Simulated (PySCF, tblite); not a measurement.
# C₃H₉BrSi₃: geometry, infrared bands and NMR shifts

Aim: predict the infrared bands and NMR shifts of C₃H₉BrSi₃ (`C#C[SiH2][SiH2][C@H]([SiH3])Br`).

The runs use tblite 0.8.0 and PySCF 2.14.0, with density-fitted response routines of our own; the level of theory stands in each step. All values are computed, except where a source is named. Atoms count from 0, in the outputs and in this text.

## 1. The molecule as given

16 atoms, charge 0, multiplicity 1; geometry from: force field or distance geometry start.

Bonds of the start (Å): C0–C1 1.22, C1–Si2 1.83, Si2–Si3 2.23, Si3–C4 1.85, C4–Si5 1.86, C4–Br6 1.93, C0–H7 1.06, Si2–H8 1.47, Si2–H9 1.47, Si3–H10 1.48, Si3–H11 1.46, C4–H12 1.13, Si5–H13 1.48, Si5–H14 1.47, Si5–H15 1.47.

## 2. Geometry optimisation with GFN2-xTB

Job settings and geometry (Å):

```
{"job": {"kind": "relax", "xc": "GFN2-xTB", "basis": "xTB"}, "charge": 0, "multiplicity": 1}
C      4.031200    -0.064200    -0.583900
C      2.934800     0.196700    -0.121300
Si     1.303000     0.597200     0.595700
Si    -0.016100    -1.172900     0.271300
C     -1.824500    -0.793400     0.372500
Si    -2.209700     1.026800     0.314700
Br    -2.535400    -1.524200     2.013800
H      4.976100    -0.278300    -1.010300
H      0.745200     1.809500    -0.018400
H      1.490400     0.882300     2.030000
H      0.291200    -2.146600     1.345000
H      0.272800    -1.745600    -1.045700
H     -2.312700    -1.309200    -0.501600
H     -3.686500     1.139100     0.318000
H     -1.704300     1.760200     1.488800
H     -1.763100     1.631600    -0.945200
```

The run is started by

```bash
> OMP_NUM_THREADS=1 python probes_run.py task.json out
```

One launch serves the whole session: the jobs run in the order shown.

The program printed:

```text
step      E/eV     max force
  0    -548.78109    2.009
  1    -548.84561    4.473
  2    -548.93146    1.383
  3    -548.97235    0.485
  4    -549.00319    0.369
  5    -549.03943    0.617
  6    -549.05650    0.450
  7    -549.07115    0.260
  8    -549.08036    0.260
  9    -549.09035    0.354
 10    -549.09861    0.304
 11    -549.10473    0.282
 12    -549.10903    0.194
 13    -549.11155    0.153
 14    -549.11297    0.092
 15    -549.11400    0.092
 16    -549.11509    0.110
 17    -549.11626    0.123
 18    -549.11732    0.101
 19    -549.11834    0.105
 20    -549.11950    0.102
 21    -549.12077    0.113
 22    -549.12197    0.104
 23    -549.12311    0.112
 24    -549.12433    0.127
 25    -549.12572    0.150
 26    -549.12713    0.122
 27    -549.12829    0.085
 28    -549.12921    0.106
 29    -549.13011    0.129
 30    -549.13095    0.110
 31    -549.13163    0.068
 32    -549.13223    0.063
 33    -549.13295    0.109
 34    -549.13385    0.140
 35    -549.13469    0.115
 36    -549.13527    0.064
 37    -549.13573    0.058
 38    -549.13636    0.101
 39    -549.13744    0.144
 40    -549.13890    0.155
 41    -549.14027    0.119
 42    -549.14137    0.080
 43    -549.14253    0.099
 44    -549.14440    0.153
 45    -549.14757    0.176
 46    -549.15127    0.133
 47    -549.15390    0.115
 48    -549.15564    0.104
 49    -549.15743    0.144
 50    -549.15999    0.208
 51    -549.16417    0.198
 52    -549.16793    0.195
 53    -549.17264    0.103
 54    -549.17423    0.103
 55    -549.17587    0.097
 56    -549.17803    0.094
 57    -549.18143    0.161
 58    -549.18494    0.180
 59    -549.18815    0.148
 60    -549.19049    0.138
 61    -549.19217    0.080
 62    -549.19317    0.063
 63    -549.19409    0.067
 64    -549.19483    0.086
 65    -549.19569    0.093
 66    -549.19660    0.072
 67    -549.19742    0.075
 68    -549.19806    0.057
 69    -549.19872    0.077
 70    -549.19963    0.092
 71    -549.20074    0.108
 72    -549.20166    0.078
 73    -549.20221    0.058
 74    -549.20261    0.060
 75    -549.20314    0.064
 76    -549.20391    0.074
 77    -549.20468    0.064
 78    -549.20519    0.042
 79    -549.20547    0.034
 80    -549.20565    0.039
 81    -549.20587    0.037
 82    -549.20620    0.051
 83    -549.20665    0.056
 84    -549.20709    0.047
 85    -549.20734    0.027
 86    -549.20745    0.022
 87    -549.20753    0.021
 88    -549.20763    0.028
 89    -549.20782    0.040
 90    -549.20814    0.056
 91    -549.20859    0.067
 92    -549.20907    0.051
 93    -549.20943    0.056
 94    -549.20969    0.054
 95    -549.20997    0.047
 96    -549.21047    0.059
 97    -549.21120    0.062
 98    -549.21190    0.058
 99    -549.21231    0.052
100    -549.21233    0.053
101    -549.21259    0.037
102    -549.21270    0.032
103    -549.21302    0.029
104    -549.21322    0.036
105    -549.21329    0.110
106    -549.21337    0.019
107    -549.21339    0.013
108    -549.21342    0.012
109    -549.21345    0.012
110    -549.21351    0.020
111    -549.21359    0.025
112    -549.21368    0.022
113    -549.21374    0.019
114    -549.21376    0.011
115    -549.21378    0.009
```

Step by step: (not every step is listed)

```
step  energy from step 0 (eV)  largest force (eV/Å)
   0                   0.0000                2.0092
   1                  -0.0645                4.4732
   2                  -0.1504                1.3827
   3                  -0.1913                0.4850
   4                  -0.2221                0.3693
   5                  -0.2583                0.6174
   6                  -0.2754                0.4502
   7                  -0.2901                0.2600
   8                  -0.2993                0.2596
  18                  -0.3362                0.1010
  28                  -0.3481                0.1058
  38                  -0.3553                0.1015
  48                  -0.3745                0.1040
  58                  -0.4039                0.1802
  68                  -0.4170                0.0574
  78                  -0.4241                0.0424
  88                  -0.4265                0.0278
  98                  -0.4308                0.0577
 108                  -0.4323                0.0117
 110                  -0.4324                0.0197
 111                  -0.4325                0.0255
 112                  -0.4326                0.0222
 113                  -0.4327                0.0188
 114                  -0.4327                0.0108
 115                  -0.4327                0.0094
```

Distances of close pairs at the start and the end, largest changes first:

```
   bond  before (Å)  after (Å)  change (Å)
Si2–Si3       2.231      2.314      +0.083
 Si3–C4       1.851      1.918      +0.067
 C4–Br6       1.932      1.981      +0.049
 C4–Si5       1.861      1.904      +0.042
 C4–H12       1.126      1.090      -0.036
 C1–Si2       1.827      1.849      +0.023
Si5–H13       1.481      1.461      -0.020
  C0–C1       1.218      1.202      -0.016
```

The next job starts from the end point, and lists it.

## 3. Infrared spectrum with GFN2-xTB

Job settings and geometry (Å):

```
{"job": {"kind": "ir", "xc": "GFN2-xTB", "basis": "xTB"}, "charge": 0, "multiplicity": 1}
C      4.202816    -0.077300    -0.401732
C      3.130694     0.155019     0.090715
Si     1.478054     0.505206     0.843396
Si     0.009812    -1.067008    -0.009304
C     -1.797409    -0.705382     0.520295
Si    -2.582528     0.964855     0.053489
Br    -1.869528    -0.823456     2.496144
H      5.142311    -0.277614    -0.832177
H      1.141993     1.890964     0.475372
H      1.662435     0.446170     2.298939
H      0.270192    -2.439382     0.447924
H     -0.067942    -1.120644    -1.477701
H     -2.438409    -1.520820     0.185657
H     -3.958968     0.984543     0.544083
H     -1.794791     2.017851     0.692853
H     -2.536333     1.075940    -1.404396
```

The program printed:

```text
mode    cm-1     km/mol
  1       4.0      0.19
  2      37.8      0.85
  3      63.2      0.42
  4      86.9      0.15
  5     128.9      0.06
  6     140.2      0.23
  7     148.6      1.09
  8     206.7      1.97
  9     234.9      5.87
 10     260.6      7.63
 11     351.3     50.20
 12     426.4      5.50
 13     444.3      2.93
 14     468.6     11.23
 15     522.6     21.31
 16     557.7      5.23
 17     569.3     20.53
 18     588.8     37.65
 19     638.1    390.27
 20     673.5    305.24
 21     675.9     39.16
 22     684.7     31.70
 23     696.2    313.43
 24     738.2      3.26
 25     761.5    193.24
 26     775.7    124.17
 27     787.5    282.09
 28     791.1    510.10
 29     801.2     41.15
 30     837.7     53.66
 31    1070.0     34.74
 32    1136.2     18.75
 33    2167.9    141.72
 34    2186.1    255.12
 35    2204.8     50.61
 36    2209.5    301.47
 37    2216.3    253.56
 38    2279.3    374.91
 39    2285.6    281.76
 40    2294.2    234.43
 41    2950.3     17.32
 42    3350.2      1.51
```

The strongest bands and the atoms that carry them (share of the mass-weighted mode):

```
cm⁻¹  km/mol                                   atoms
 638   390.3                        H8 30 %, H9 26 %
 674   305.2    H11 25 %, C4 18 %, Si2 15 %, C0 12 %
 696   313.4                       C4 39 %, Si2 10 %
 788   282.1   H15 21 %, H13 20 %, H14 15 %, H8 14 %
 791   510.1  H13 32 %, H14 29 %, H11 12 %, H10 11 %
2210   301.5                                H10 82 %
2279   374.9                                H15 95 %
2286   281.8                                H14 94 %
```

## 4. Nuclear shieldings: PBE0/pcSseg-1

Same as in step 3 but for these lines:

```diff
@@ -1,2 +1,2 @@
-{"job": {"kind": "ir", "xc": "GFN2-xTB", "basis": "xTB"}, "charge": 0, "multiplicity": 1}
+{"job": {"kind": "nmr", "xc": "PBE0", "basis": "pcSseg-1"}, "charge": 0, "multiplicity": 1}
 C      4.202816    -0.077300    -0.401732
```

Method: GIAO PBE0/pcSseg-1 NMR shielding, non-relativistic, gas phase.

The program printed:

```text
coarse grid: 64360 points
cycle   1  E = -3561.1165562378  dE = -8.818e-01  |g| = 7.711e-01  |ddm| = 3.793e+00
cycle   2  E = -3561.1223733022  dE = -5.817e-03  |g| = 4.848e-01  |ddm| = 8.877e-01
cycle   3  E = -3561.1550927971  dE = -3.272e-02  |g| = 1.605e-01  |ddm| = 5.234e-01
cycle   4  E = -3561.1595539172  dE = -4.461e-03  |g| = 8.774e-02  |ddm| = 1.690e-01
cycle   5  E = -3561.1614572024  dE = -1.903e-03  |g| = 1.434e-02  |ddm| = 6.904e-02
cycle   6  E = -3561.1615115991  dE = -5.440e-05  |g| = 4.150e-03  |ddm| = 1.756e-02
cycle   7  E = -3561.1615161260  dE = -4.527e-06  |g| = 1.466e-03  |ddm| = 5.400e-03
final grid: 130824 points
cycle   8  E = -3561.1615250422  dE =  7.973e-07  |g| = 2.280e-03  |ddm| = 4.139e-03
cycle   9  E = -3561.1615224459  dE =  2.596e-06  |g| = 3.855e-03  |ddm| = 5.709e-03
cycle  10  E = -3561.1615263903  dE = -3.944e-06  |g| = 3.543e-04  |ddm| = 3.574e-03
cycle  11  E = -3561.1615264234  dE = -3.312e-08  |g| = 8.469e-05  |ddm| = 3.365e-04
cycle  12  E = -3561.1615264253  dE = -1.900e-09  |g| = 8.199e-06  |ddm| = 7.260e-05
cycle  13  E = -3561.1615264253  dE = -1.000e-11  |g| = 8.203e-07  |ddm| = 7.178e-06
converged SCF energy = -3561.1615264253

GIAO shielding tensors (ppm)
atom      isotropic    diamagn.    paramagn.     s11        s22        s33       span
  0 C       79.852     259.670    -179.818     -6.357     -4.115    250.029    256.385
  1 C      104.782     258.576    -153.794     11.132     11.938    291.275    280.143
  2 Si     454.161     879.423    -425.261    445.602    449.334    467.549     21.946
  3 Si     409.209     880.139    -470.930    372.802    392.178    462.647     89.845
  4 C      165.891     255.599     -89.708    142.252    147.291    208.131     65.879
  5 Si     410.430     879.177    -468.747    378.924    388.339    464.028     85.104
  6 Br    2268.881    3123.309    -854.428   1899.236   1926.344   2981.062   1081.826
  7 H       29.796      32.578      -2.782     24.525     24.647     40.215     15.690
  8 H       27.176      28.419      -1.243     22.533     27.367     31.628      9.095
  9 H       27.080      27.233      -0.154     22.450     27.601     31.188      8.738
 10 H       27.187      29.424      -2.236     23.022     26.197     32.342      9.320
 11 H       27.239      30.591      -3.352     23.072     25.517     33.128     10.055
 12 H       28.935      30.350      -1.415     22.960     26.854     36.990     14.030
 13 H       27.514      28.543      -1.029     23.372     25.694     33.475     10.103
 14 H       27.779      28.853      -1.074     24.123     27.402     31.813      7.690
 15 H       27.467      29.064      -1.597     23.399     25.263     33.739     10.341
```

Run time: 44 s. Hardware: 1 thread of Arm Neoverse V1, shared host; peak memory 0.94 GiB.

Shifts follow as δ = σ(reference) − σ, with reference shieldings (ppm) from runs at the same level and on the same kind of geometry: ¹H TMS 31.72, ¹³C TMS 186.9, ²⁹Si TMS 349.2, ⁷⁹Br HBr 2622. The references are single molecules in the gas phase. Atoms listed in one row are averaged.

```
        atoms                                  environment  σ (ppm)  δ (ppm)  δ scaled to CDCl3
           C0                       terminal alkyne carbon     79.9    107.1              102.6
           C1                                alkyne carbon    104.8     82.1               78.3
           C4                 sp3 CH bonded to Br and 2 Si    165.9     21.0                3.8
           H9        hydrogen on a silicon bonded to C, Si    27.08     4.64                  –
           H8        hydrogen on a silicon bonded to C, Si    27.18     4.54                  –
          H10        hydrogen on a silicon bonded to C, Si    27.19     4.53                  –
          H11        hydrogen on a silicon bonded to C, Si    27.24     4.48                  –
H13, H14, H15            hydrogen on a silicon bonded to C    27.59     4.13                  –
          H12  hydrogen on an sp3 CH bonded to Br and 2 Si    28.93     2.78               2.73
           H7         hydrogen on a terminal alkyne carbon    29.80     1.92               1.92
          Si3                 silicon bonded to C, Si, 2 H    409.2    -60.1                  –
          Si5                     silicon bonded to C, 3 H    410.4    -61.3                  –
          Si2                 silicon bonded to C, Si, 2 H    454.2   -105.0                  –
          Br6                          bromine bonded to C     2269      353                  –
```

The scaled column applies a straight-line fit of computed shieldings to shifts measured in CDCl3, with any fitted terms for Cl, Br or S neighbours (root-mean-square error 0.16 ppm for H, 1.9 ppm for C).

Charges from the same density, by scheme (e):

```
atoms  Mulliken    IAO  Hirshfeld  ESP fit
   C0     -0.19  -0.19      -0.09    -0.32
   C1     -0.18  -0.32      -0.16    -0.16
  Si2      0.43   0.48       0.26     0.29
  Si3      0.36   0.46       0.24     0.27
   C4     -0.76  -0.67      -0.18    -0.68
  Si5      0.56   0.61       0.30     0.41
  Br6     -0.15  -0.06      -0.02    -0.04
```

Mayer bond orders: C0–C1 2.56, C1–Si2 0.92, Si2–Si3 0.90, Si3–C4 0.81, C4–Si5 0.83, C4–Br6 0.97.

## 5. What came out

```
                                                              quantity                                         value
                             strongest single infrared mode (GFN2-xTB)                          791 cm⁻¹, 510 km/mol
                                          zero-point energy (GFN2-xTB)                                 57.8 kcal/mol
                                ¹³C shifts against TMS (PBE0/pcSseg-1)                         107.1, 82.1, 21.0 ppm
¹H shifts against TMS (PBE0/pcSseg-1, means over atoms taken as alike)  4.64, 4.54, 4.53, 4.48, 4.13, 2.78, 1.92 ppm
                               ²⁹Si shifts against TMS (PBE0/pcSseg-1)                      -60.1, -61.3, -105.0 ppm
                               ⁷⁹Br shifts against HBr (PBE0/pcSseg-1)                                       353 ppm
```

What this shows: Over 115 steps the energy fell by 0.433 eV; of the close pairs, Si2–Si3 changed most, 2.231 to 2.314 Å. No mode is imaginary among the 42: a minimum at this level. GFN2-xTB is a fitted tight-binding method: band positions and strengths are rough. Its intensities can rank the bands wrongly. C4 stands next to heavy halogen, whose spin-orbit shielding this run leaves out, so the computed shift lies too far downfield, most of all for carbon beside Br or I. At PBE0/pcSseg-1: Shielding is most anisotropic at Br6 (span 1082 ppm, paramagnetic term -854 ppm). Spin-orbit coupling is left out, which matters for shieldings and couplings at and beside the heavy atoms.
